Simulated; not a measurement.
# SbWN: lattice vibrations and screening, part 2 of 4

Aim: for SbWN, find the equilibrium cell, tighten the relaxation for response calculations and get the zone-centre modes.

DFT PBE+D3(BJ), scalar-relativistic, plane waves, PAW. Earlier steps stand in the parts before. This is a trial structure built by rule; it need not be a known or stable form of this composition.

## 4. Relaxing cell and atoms

input.yaml

```yaml
crystal:
  lattice:
    - [1.6066031378, 0.9275727541, 5.857926137]
    - [-1.6066031378, 0.9275727541, 5.857926137]
    - [0.0, -1.8551455081, 5.857926137]
  atoms:
    - { symbol: Sb, position: [0.2365649939, 0.2365649939, 0.2365649939] }
    - { symbol: W, position: [0.0267515212, 0.0267515212, 0.0267515212] }
    - { symbol: "N", position: [0.736683485, 0.736683485, 0.736683485] }
basis:
  ecutwfc: 420
kpoints:
  mp_grid: { grid: [15, 15, 15] }
hamiltonian:
  xc: pbe
  dispersion: d3bj
scf:
  occupations: { method: gaussian, width: 0.1 }
output:
  forces: true
  stress: true
  eigenvalues: true
relax:
  adjacent_minimum: "off"
  f_tol: 0.005
  max_steps: 80
  cell: { stress_tol: 0.05 }
```

The program printed:

```text
Warning: RAYON_NUM_THREADS=1 ignored (pool sized by the plan → 1); use --threads N
basis.fft_grid_basis auto: the FFT boxes are laid along the combinations [[1, 0, -1], [0, 1, -1], [0, 0, 1]] of the cell's own vectors, 3.213, 3.213 and 6.145 Å long. The dense box has 24×24×45 points. Along the cell's own vectors, as sized, it would have 45×45×45, 3.52 times as many. Of the 6 symmetry operations that the crystal satisfies within crystal.symmetry.tolerance (time reversal apart; of a slab, those that keep its plane) the dense box along the cell's own vectors carries 6, and the one as laid loses 4 of those. basis.fft_grid_basis: typed keeps the cell's own vectors: state it where this run's energies or levels are differenced outside the engine with another run's, or held beside a run that keeps those vectors.
Engine: dft, x86_64-unknown-linux-gnu
Pseudopotentials: kind: paw
Pseudopotential: Sb, paw, valence charge 15, recommended cutoff 420 eV (normal), Sb.paw
Pseudopotential: W, paw, valence charge 14, recommended cutoff 420 eV (normal), W.paw
Pseudopotential: N, paw, valence charge 5, recommended cutoff 420 eV (normal), N.paw
Functional definition: PBE
  parameter kappa = 0.804
  parameter beta = 0.06672455060314922
  exchange = pbe_x(kappa = kappa, mu = beta*pi^2/3)
  correlation = pbe_c(beta = beta)
Crystal: 3 atoms, lattice volume = 52.378 Å³
Basis set: ecut = 420 eV, 1039 PW (Γ), FFT grids on a1−a3, a2−a3, a3, exchange–correlation on 48×48×90 points (8 copies of the dense FFT grid, shifted against one another)
Bands: 21, of which v1, the nominal top of the filled ones, is band 17 counted from 1 (16 counted from 0)
Symmetry: 6 space group operations
Space group: R3m (ITA 160), of the structure as read, at distance tolerance 3.7e-5 Å
k-points: 344 of 3375 (time reversal used)
Non-local potential: Sb, projectors of the file, l = 0: 2, l = 1: 2, l = 2: 2, l = 3: 2
Non-local potential: W, projectors of the file, l = 0: 3, l = 1: 2, l = 2: 2, l = 3: 1
Non-local potential: N, projectors of the file, l = 0: 2, l = 1: 2, l = 2: 1
PAW form: soft (Blöchl's): semilocal exchange-correlation on the pseudo side does not see the compensation charge
PAW one-centre angular grid: Sb, 590 points (default); XC on 64 Gauss nodes
PAW one-centre angular grid: W, 590 points (default); XC on 64 Gauss nodes
PAW one-centre angular grid: N, 110 points (default); XC on 64 Gauss nodes
Initial density: superposition of atomic densities (neutral atoms: chi_scale 0, normalization atom), corrected by the library's trained network
Initial wavefunctions: pseudopotential atomic-orbital guess
Functional: x = pbe(κ = 0.804, μ = 0.2195149727645171), c = pbe(β = 0.06672455060314922)
SCF iter   1: F=—  HF=-17253.921195 eV  |F-HF|=—  |Δ(HF+E_count)|=         —  Δρ=8.62e-3  dr2=4.18e-2  ethr=1.77e-3  ⟨swp⟩=5.8  Hψ=36087  notcnv=0
preconditioner: auto → LDOS  [metal: Δε(μ)=0.002 eV  Ē_g=8.308 eV  σ=0.100 eV  W_gap=0.01  n_scr=16 (ndim 8)  ℏωp=20.5 eV  f_vac=0.015  D(μ)=2.46/eV (n_scr^D=28)  β→1.0]
SCF iter   2: F=—  HF=-17253.919454 eV  |F-HF|=—  |Δ(HF+E_count)|=   1.74e-3  Δρ=3.82e-3  dr2=1.44e-2  ethr=1.23e-4  ⟨swp⟩=2.0  Hψ=15384  notcnv=0
SCF iter   3: F=—  HF=-17253.916276 eV  |F-HF|=—  |Δ(HF+E_count)|=   3.18e-3  Δρ=1.20e-3  dr2=1.38e-3  ethr=4.24e-5  ⟨swp⟩=2.0  Hψ=13159  notcnv=0
SCF iter   4: F=—  HF=-17253.916010 eV  |F-HF|=—  |Δ(HF+E_count)|=   2.66e-4  Δρ=3.36e-4  dr2=6.88e-5  ethr=4.06e-6  ⟨swp⟩=2.0  Hψ=11689  notcnv=0
SCF iter   5: F=—  HF=-17253.916008 eV  |F-HF|=—  |Δ(HF+E_count)|=   2.04e-6  Δρ=8.66e-5  dr2=3.82e-6  ethr=2.02e-7  ⟨swp⟩=2.1  Hψ=12522  notcnv=0
SCF iter   6: F=—  HF=-17253.916010 eV  |F-HF|=—  |Δ(HF+E_count)|=   1.83e-6  Δρ=1.65e-5  dr2=1.07e-7  ethr=1.12e-8  ⟨swp⟩=3.0  Hψ=13143  notcnv=0
SCF iter   7: F=-17253.916010 eV  HF=-17253.916010 eV  |F-HF|=1.64e-9  |Δ(HF+E_count)|=   1.89e-8  Δρ=3.92e-6  dr2=5.43e-9  ethr=2.94e-10  ⟨swp⟩=6.0  Hψ=29790  notcnv=0
SCF 1 converged in 7 iterations: F = -17253.916010 eV  dr2 = 5.43e-9
relax step   1: F+E_penalty+E_count = -17253.91600959 eV  Δ(F+E_penalty+E_count) = +0.000e0 eV  max|allowed force component| = 3.194e-2 eV/Å  Δτ_max = 0.0000 Å  P = -0.057 GPa  Ω = 52.378 Å³  (7 SCF iters, dr2 threshold 1.00e-7 eV, accepted)
Crystal: 3 atoms, lattice volume = 52.373 Å³
Initial density: handed on by an earlier stage of this run
Initial wavefunctions: those handed on with the density
iter 1 solved again at ethr=1.76e-7 eV; its pass at ethr=3.10e-3 eV (dr2=6.00e-5 eV) is discarded
SCF iter   1: F=—  HF=-17253.916256 eV  |F-HF|=—  |Δ(HF+E_count)|=         —  Δρ=3.70e-4  dr2=7.50e-5  ethr=1.76e-7  ⟨swp⟩=3.1  Hψ=42065  notcnv=0
preconditioner: auto → LDOS  [metal: Δε(μ)=0.002 eV  Ē_g=8.326 eV  σ=0.100 eV  W_gap=0.01  n_scr=16 (ndim 8)  ℏωp=20.5 eV  f_vac=0.012  D(μ)=2.54/eV (n_scr^D=28)  β→1.0]
SCF iter   2: F=—  HF=-17253.916245 eV  |F-HF|=—  |Δ(HF+E_count)|=   1.02e-5  Δρ=1.90e-4  dr2=2.30e-5  ethr=1.76e-7  ⟨swp⟩=2.0  Hψ=12059  notcnv=0
SCF iter   3: F=—  HF=-17253.916241 eV  |F-HF|=—  |Δ(HF+E_count)|=   4.55e-6  Δρ=5.21e-5  dr2=2.42e-6  ethr=6.76e-8  ⟨swp⟩=2.0  Hψ=11721  notcnv=0
SCF iter   4: F=-17253.916240 eV  HF=-17253.916240 eV  |F-HF|=1.43e-8  |Δ(HF+E_count)|=   5.17e-7  Δρ=1.36e-5  dr2=8.84e-8  ethr=2.80e-10  ⟨swp⟩=4.4  Hψ=35212  notcnv=0
SCF 2 converged in 4 iterations: F = -17253.916240 eV  dr2 = 8.84e-8
relax step   2: F+E_penalty+E_count = -17253.91624020 eV  Δ(F+E_penalty+E_count) = -2.306e-4 eV  max|allowed force component| = 2.073e-2 eV/Å  Δτ_max = 0.0021 Å  P = -0.028 GPa  Ω = 52.373 Å³  energy of the carried Pulay correction = +6.821e-6 eV  (4 SCF iters, dr2 threshold 9.51e-8 eV, accepted)
Crystal: 3 atoms, lattice volume = 52.316 Å³
iter 1 solved again at ethr=1.73e-7 eV; its pass at ethr=3.10e-3 eV (dr2=5.87e-5 eV) is discarded
SCF iter   1: F=—  HF=-17253.916603 eV  |F-HF|=—  |Δ(HF+E_count)|=         —  Δρ=3.93e-4  dr2=6.89e-5  ethr=1.73e-7  ⟨swp⟩=3.0  Hψ=43459  notcnv=0
preconditioner: auto → LDOS  [metal: Δε(μ)=0.002 eV  Ē_g=8.325 eV  σ=0.100 eV  W_gap=0.01  n_scr=16 (ndim 8)  ℏωp=20.5 eV  f_vac=0.012  D(μ)=2.53/eV (n_scr^D=28)  β→1.0]
SCF iter   2: F=—  HF=-17253.916595 eV  |F-HF|=—  |Δ(HF+E_count)|=   7.92e-6  Δρ=1.86e-4  dr2=1.64e-5  ethr=1.73e-7  ⟨swp⟩=2.3  Hψ=12668  notcnv=0
SCF iter   3: F=—  HF=-17253.916591 eV  |F-HF|=—  |Δ(HF+E_count)|=   3.59e-6  Δρ=4.75e-5  dr2=1.79e-6  ethr=4.83e-8  ⟨swp⟩=2.0  Hψ=11715  notcnv=0
SCF iter   4: F=-17253.916591 eV  HF=-17253.916591 eV  |F-HF|=4.98e-8  |Δ(HF+E_count)|=   3.73e-7  Δρ=1.41e-5  dr2=1.09e-7  ethr=3.27e-10  ⟨swp⟩=4.1  Hψ=33888  notcnv=0
SCF 3 converged in 4 iterations: F = -17253.916591 eV  dr2 = 1.09e-7
relax step   3: F+E_penalty+E_count = -17253.91659100 eV  Δ(F+E_penalty+E_count) = -3.508e-4 eV  max|allowed force component| = 2.530e-2 eV/Å  Δτ_max = 0.0018 Å  P = -0.041 GPa  Ω = 52.316 Å³  energy of the carried Pulay correction = +8.409e-5 eV  (4 SCF iters, dr2 threshold 1.11e-7 eV, accepted)
[... from here on, the SCF cycles and remarks between the steps are left out ...]
relax step   4: F+E_penalty+E_count = -17253.91701438 eV  Δ(F+E_penalty+E_count) = -4.234e-4 eV  max|allowed force component| = 2.785e-2 eV/Å  Δτ_max = 0.0014 Å  P = -0.010 GPa  Ω = 52.272 Å³  energy of the carried Pulay correction = +1.435e-4 eV  (4 SCF iters, dr2 threshold 1.65e-7 eV, accepted)
relax step   5: F+E_penalty+E_count = -17253.91759436 eV  Δ(F+E_penalty+E_count) = -5.800e-4 eV  max|allowed force component| = 3.642e-2 eV/Å  Δτ_max = 0.0027 Å  P = -0.090 GPa  Ω = 52.219 Å³  energy of the carried Pulay correction = +2.148e-4 eV  (5 SCF iters, dr2 threshold 1.66e-7 eV, accepted)
relax step   6: F+E_penalty+E_count = -17253.91842536 eV  Δ(F+E_penalty+E_count) = -8.310e-4 eV  max|allowed force component| = 4.752e-2 eV/Å  Δτ_max = 0.0018 Å  P = +0.016 GPa  Ω = 52.130 Å³  energy of the carried Pulay correction = +3.342e-4 eV  (4 SCF iters, dr2 threshold 3.00e-7 eV, accepted)
relax step   7: F+E_penalty+E_count = -17253.91952263 eV  Δ(F+E_penalty+E_count) = -1.097e-3 eV  max|allowed force component| = 5.603e-2 eV/Å  Δτ_max = 0.0050 Å  P = -0.211 GPa  Ω = 52.059 Å³  energy of the carried Pulay correction = +4.304e-4 eV  (6 SCF iters, dr2 threshold 2.48e-7 eV, accepted)
relax step   8: F+E_penalty+E_count = -17253.92103512 eV  Δ(F+E_penalty+E_count) = -1.512e-3 eV  max|allowed force component| = 9.505e-2 eV/Å  Δτ_max = 0.0027 Å  P = +0.120 GPa  Ω = 51.892 Å³  energy of the carried Pulay correction = +6.565e-4 eV  (6 SCF iters, dr2 threshold 3.00e-7 eV, accepted)
relax step   9: F+E_penalty+E_count = -17253.92449650 eV  Δ(F+E_penalty+E_count) = -3.461e-3 eV  max|allowed force component| = 6.170e-1 eV/Å  Δτ_max = 0.0215 Å  P = +1.322 GPa  Ω = 50.896 Å³  energy of the carried Pulay correction = +2.020e-3 eV  (6 SCF iters, dr2 threshold 3.00e-7 eV, accepted)
relax step  10: F+E_penalty+E_count = -17253.93014836 eV  Δ(F+E_penalty+E_count) = -5.652e-3 eV  max|allowed force component| = 3.776e-1 eV/Å  Δτ_max = 0.0072 Å  P = +0.740 GPa  Ω = 51.087 Å³  energy of the carried Pulay correction = +1.757e-3 eV  (6 SCF iters, dr2 threshold 3.00e-7 eV, accepted)
relax step  11: F+E_penalty+E_count = -17253.95736272 eV  Δ(F+E_penalty+E_count) = -2.721e-2 eV  max|allowed force component| = 6.630e-1 eV/Å  Δτ_max = 0.0381 Å  P = +0.332 GPa  Ω = 50.248 Å³  energy of the carried Pulay correction = +2.922e-3 eV  (6 SCF iters, dr2 threshold 3.00e-7 eV, accepted)
relax step  12: F+E_penalty+E_count = -17254.10354050 eV  Δ(F+E_penalty+E_count) = -1.462e-1 eV  max|allowed force component| = 1.371e0 eV/Å  Δτ_max = 0.0689 Å  P = -0.315 GPa  Ω = 49.214 Å³  energy of the carried Pulay correction = +4.385e-3 eV  (6 SCF iters, dr2 threshold 3.00e-7 eV, accepted)
relax step  13: F+E_penalty+E_count = -17254.18655594 eV  Δ(F+E_penalty+E_count) = -8.302e-2 eV  max|allowed force component| = 4.365e-1 eV/Å  Δτ_max = 0.0989 Å  P = +3.525 GPa  Ω = 47.795 Å³  energy of the carried Pulay correction = +6.441e-3 eV  (7 SCF iters, dr2 threshold 3.00e-7 eV, accepted)
relax step  14: F+E_penalty+E_count = -17254.26953155 eV  Δ(F+E_penalty+E_count) = -8.298e-2 eV  max|allowed force component| = 1.296e-1 eV/Å  Δτ_max = 0.0591 Å  P = -1.310 GPa  Ω = 49.751 Å³  energy of the carried Pulay correction = +3.621e-3 eV  (6 SCF iters, dr2 threshold 3.00e-7 eV, accepted)
relax step  15: F+E_penalty+E_count = -17254.27307393 eV  Δ(F+E_penalty+E_count) = -3.542e-3 eV  max|allowed force component| = 6.146e-2 eV/Å  Δτ_max = 0.0072 Å  P = +0.830 GPa  Ω = 49.279 Å³  energy of the carried Pulay correction = +4.292e-3 eV  (6 SCF iters, dr2 threshold 3.00e-7 eV, accepted)
relax step  16: F+E_penalty+E_count = -17254.27341943 eV  Δ(F+E_penalty+E_count) = -3.455e-4 eV  max|allowed force component| = 2.720e-2 eV/Å  Δτ_max = 0.0039 Å  P = +0.032 GPa  Ω = 49.470 Å³  energy of the carried Pulay correction = +4.019e-3 eV  (6 SCF iters, dr2 threshold 3.00e-7 eV, accepted)
relax step  17: F+E_penalty+E_count = -17254.27339892 eV  Δ(F+E_penalty+E_count) = +2.051e-5 eV  max|allowed force component| = 2.302e-2 eV/Å  Δτ_max = 0.0038 Å  P = -0.014 GPa  Ω = 49.497 Å³  energy of the carried Pulay correction = +3.982e-3 eV  (6 SCF iters, dr2 threshold 4.62e-8 eV, accepted)
relax step  18: F+E_penalty+E_count = -17254.27343659 eV  Δ(F+E_penalty+E_count) = -3.767e-5 eV  max|allowed force component| = 1.226e-4 eV/Å  Δτ_max = 0.0017 Å  P = -0.001 GPa  Ω = 49.489 Å³  energy of the carried Pulay correction = +3.993e-3 eV  (6 SCF iters, dr2 threshold 3.31e-8 eV, accepted)
relax step  19: F+E_penalty+E_count = -17254.27769094 eV  Δ(F+E_penalty+E_count) = -4.254e-3 eV  max|allowed force component| = 4.130e-4 eV/Å  Δτ_max = 0.0000 Å  P = +0.082 GPa  Ω = 49.489 Å³  stress off target by 2.04e-1 GPa  SCF on the basis re-selected at this cell (its energy is not comparable with the rows above)  (6 SCF iters)
relax step  20: F+E_penalty+E_count = -17254.27774483 eV  Δ(F+E_penalty+E_count) = -5.389e-5 eV  max|allowed force component| = 8.730e-4 eV/Å  Δτ_max = 0.0003 Å  P = +0.005 GPa  Ω = 49.491 Å³  energy of the carried Pulay correction = -3.723e-6 eV  (6 SCF iters, dr2 threshold 1.04e-7 eV, accepted)
iter 1 solved again at ethr=1.16e-8 eV; its pass at ethr=3.10e-3 eV (dr2=3.93e-6 eV) is discarded
SCF iter   1: F=—  HF=-17254.277750 eV  |F-HF|=—  |Δ(HF+E_count)|=         —  Δρ=4.28e-6  dr2=1.01e-9  ethr=1.16e-8  ⟨swp⟩=3.2  Hψ=58511  notcnv=0
preconditioner: auto → Kerker (q_TF=auto, 2.563 Å⁻¹)  [metal: Δε(μ)=0.009 eV  Ē_g=8.571 eV  σ=0.100 eV  W_gap=0.05  n_scr=16 (ndim 8)  ℏωp=21.1 eV  f_vac=0.000  D(μ)=1.30/eV (n_scr^D=8)]
SCF iter   2: F=—  HF=-17254.277750 eV  |F-HF|=—  |Δ(HF+E_count)|=   9.20e-8  Δρ=2.05e-6  dr2=2.37e-10  ethr=2.97e-12  ⟨swp⟩=3.2  Hψ=15809  notcnv=0
iter 3 did not close the SCF: its close was put off for the readings that it lacked (scf_convergence_deferred on its scf_iter line)
SCF iter   3: F=-17254.277750 eV  HF=-17254.277750 eV  |F-HF|=4.00e-11  |Δ(HF+E_count)|=   1.11e-9  Δρ=4.06e-7  dr2=1.78e-11  ethr=1.00e-12  ⟨swp⟩=2.0  Hψ=9762  notcnv=0
iter 4 did not close the SCF: its close was put off for the readings that it lacked (scf_convergence_deferred on its scf_iter line)
SCF iter   4: F=-17254.277750 eV  HF=-17254.277750 eV  |F-HF|=7.28e-12  |Δ(HF+E_count)|=  4.73e-11  Δρ=1.06e-7  dr2=3.43e-12  ethr=1.00e-12  ⟨swp⟩=1.0  Hψ=7224  notcnv=0
iter 5 did not close the SCF: its close was put off for the readings that it lacked (scf_convergence_deferred on its scf_iter line)
SCF iter   5: F=-17254.277750 eV  HF=-17254.277750 eV  |F-HF|=7.28e-12  |Δ(HF+E_count)|=  7.28e-12  Δρ=2.93e-8  dr2=4.54e-13  ethr=1.00e-12  ⟨swp⟩=1.0  Hψ=7224  notcnv=0
iter 6 did not close the SCF: its close was put off for the readings that it lacked (scf_convergence_deferred on its scf_iter line)
SCF iter   6: F=-17254.277750 eV  HF=-17254.277750 eV  |F-HF|=3.64e-12  |Δ(HF+E_count)|=  3.64e-12  Δρ=1.24e-8  dr2=2.69e-14  ethr=1.00e-12  ⟨swp⟩=1.0  Hψ=7224  notcnv=0
SCF iter   7: F=-17254.277750 eV  HF=-17254.277750 eV  |F-HF|=0.00e0  |Δ(HF+E_count)|=  3.64e-12  Δρ=5.61e-9  dr2=4.06e-15  ethr=1.00e-12  ⟨swp⟩=3.0  Hψ=23187  notcnv=0
SCF 21 converged in 7 iterations: F = -17254.277750 eV  dr2 = 4.06e-15
relax step  21: F+E_penalty+E_count = -17254.27774995 eV  Δ(F+E_penalty+E_count) = -5.123e-6 eV  max|allowed force component| = 8.663e-4 eV/Å  Δτ_max = 0.0000 Å  P = +0.006 GPa  Ω = 49.491 Å³  stress off target by 1.10e-2 GPa  SCF on the basis re-selected at this cell (its energy is not comparable with the rows above)  (7 SCF iters)
basis re-selected at this cell: Δ(F+E_penalty+E_count) = -5.123e-6 eV, ΔP = +0.000 GPa vs the last step (what re-selecting the basis moved, of the pressure what is left beyond the Pulay correction that the steps carried, after the strain that the cell walked since its last selection, with what the two solves' SCF thresholds leave and, on support functions, any second-order correction that the steps lacked; it is no measure of the basis error at this ecutwfc). This SCF's stress stands 1.10e-2 GPa from its target on what of the cell is left free (relax.cell.stress_tol is 5.00e-2 GPa) and its largest allowed force component is 8.66e-4 eV/Å (relax.f_tol is 5.00e-3 eV/Å): within both
SCF converged after 7 iterations
Free energy (F): -17254.277750 eV
Harris-Foulkes:  -17254.277750 eV  (|F-HF|=0.00e0)
Internal energy: -17254.271243 eV  (E = F + TS)
E sigma→0 (E₀):  -17254.274496 eV
Entropy (-TS):   -0.006507 eV (-2.169 meV/atom)
Fermi energy:    15.029722 eV
--- Per-component energies (eV) ---
  E_band       = -258.716907
  E_kinetic    = 789.676165
  E_local      = -2422.109953  (includes V_loc(G=0)·N_el)
  E_nonlocal   = 410.499184
  E_hartree    = 1007.658904
  E_xc         = -465.295273
  E_vxc        = -411.321321  (∫ρ·V_xc dr)
  E_paw        = -13266.465780  (= ΣΔE_a)
  E_vpaw       = -640.778803  (= ΣTr[D̂ρ^β])
  E_aug_tail   = 0.000014  (compensation charges beyond the density's cutoff)
  E_ewald      = -3306.905740
  E_disp       = -1.328763  (pairwise vdW)
  E_smearing   = -0.006507  (= −TS)
  E_closure    = 0.000000  (closes the sum)
  Σ components = -17254.277750   (vs F -17254.277750, Δ=0.00e0)
--- Forces (eV/Å), atoms counted from 1 ---
  atom   1  Sb    -0.00000000     0.00000000     0.00086627
  atom   2  W     -0.00000000    -0.00000000    -0.00056168
  atom   3  N     -0.00000000    -0.00000000    -0.00030456
  max |Σ_I F_I| component: 3.34e-8 eV/Å
--- Stress (GPa, compression-positive) ---
        0.010983      -0.000000       0.000000
       -0.000000       0.010983      -0.000000
        0.000000      -0.000000      -0.005419
  P = ⅓ Tr σ = 0.0055 GPa (0.055 kbar)
--- Band table (eV; the first three rows and the last of 344) ---
  k-point 0: bands = ["-59.5285", "-23.8513", "-23.8513", "-23.7137", "-13.9757", "-13.9757", "-13.9403", "-13.9011", "-13.9011", "-1.5691", "3.7842", "8.1249", "8.1249", "9.1087", "14.7838", "14.7838", "15.5193", "16.4131", "17.8194", "19.7045", "19.7045"]
  k-point 1: bands = ["-59.5281", "-23.8620", "-23.8539", "-23.7127", "-13.9759", "-13.9728", "-13.9387", "-13.9023", "-13.9014", "-1.5094", "3.8307", "8.0805", "8.2020", "9.1425", "14.6925", "14.7155", "15.5454", "16.4382", "17.9672", "19.2545", "19.6492"]
  k-point 2: bands = ["-59.5271", "-23.8919", "-23.8610", "-23.7098", "-13.9769", "-13.9648", "-13.9337", "-13.9059", "-13.9022", "-1.3403", "3.9691", "7.9962", "8.4279", "9.2212", "14.3995", "14.5307", "15.6049", "16.3990", "18.0896", "18.7071", "19.4888"]
  k-point 343: bands = ["-59.5281", "-23.8617", "-23.8536", "-23.7160", "-13.9760", "-13.9729", "-13.9358", "-13.9038", "-13.9029", "-1.3943", "3.6007", "8.0630", "8.2155", "10.2993", "12.0899", "15.0104", "15.1408", "16.5723", "18.4791", "18.6595", "22.2120"]
--- Relaxed structure (19 steps of the walk, 19 accepted, 2 SCFs on fresh bases) ---
  F+E_penalty+E_count = -17254.27774995 eV   max|allowed force component| = 8.663e-4 eV/Å   (the final SCF, on the basis selected at the relaxed cell)
  cell:  # Å, volume = 49.4907 Å³
    - [1.6951837796189246, 0.9787148115030192, 4.971636992804427]
    - [-1.6951837796189246, 0.9787148115030192, 4.971636992804427]
    - [-2.1083306857392133e-33, -1.957429622963602, 4.97163699281278]
  atoms:
    - { symbol: Sb, position: [0.23104374187825827, 0.23104374187825827, 0.2310437418782582] }
    - { symbol: W, position: [0.04320340289949213, 0.04320340289949213, 0.04320340289949213] }
    - { symbol: N, position: [0.7257528553222496, 0.7257528553222496, 0.7257528553222495] }
```

It took 9.3 min on 1 thread of an x86-64 CPU, shared host; peak memory 0.75 GiB.

Step by step:

```
step  energy from step 1 (eV/cell)  largest force component (eV/Å)  pressure (GPa)  volume (Å³)
   1                        0.0000                          0.0319           -0.06        52.38
   2                       -0.0002                          0.0207           -0.03        52.37
   3                       -0.0006                          0.0253           -0.04        52.32
   4                       -0.0010                          0.0279           -0.01        52.27
   5                       -0.0016                          0.0364           -0.09        52.22
   6                       -0.0024                          0.0475            0.02        52.13
   7                       -0.0035                          0.0560           -0.21        52.06
   8                       -0.0050                          0.0950            0.12        51.89
   9                       -0.0085                          0.6170            1.32        50.90
  10                       -0.0141                          0.3776            0.74        51.09
  11                       -0.0414                          0.6630            0.33        50.25
  12                       -0.1875                          1.3712           -0.31        49.21
  13                       -0.2705                          0.4365            3.53        47.79
  14                       -0.3535                          0.1296           -1.31        49.75
  15                       -0.3571                          0.0615            0.83        49.28
  16                       -0.3574                          0.0272            0.03        49.47
  17                       -0.3574                          0.0230           -0.01        49.50
  18                       -0.3574                          0.0001            0.00        49.49
  19                       -0.3617                          0.0004            0.08        49.49
  20                       -0.3617                          0.0009            0.01        49.49
  21                       -0.3617                          0.0009            0.01        49.49
```

Step 1 is the start. Steps 19, 21 each repeat the geometry before them on a plane-wave basis chosen anew, so the energy can jump there without any move.

Lengths and angles in the start's conventional setting:

|  | before | after | change |
| --- | --- | --- | --- |
| a (Å) | 3.213 | 3.390 | +5.5 % |
| b (Å) | 3.213 | 3.390 | +5.5 % |
| c (Å) | 17.574 | 14.915 | -15.1 % |
| volume (Å³/atom) | 17.46 | 16.50 | -5.5 % |
| shortest distance (Å) | 2.005 | 1.972 | -1.7 % |
| space group (0.01 Å) | R3m | R3m | same |

The run keeps the 6 symmetry operations of the start, so it could not have lowered the symmetry.

It is a trial structure (swap of N by Sb on half of its sites in WN2), so another structure or a mixture of phases may lie lower.

(Continued in part 3 of 4.)
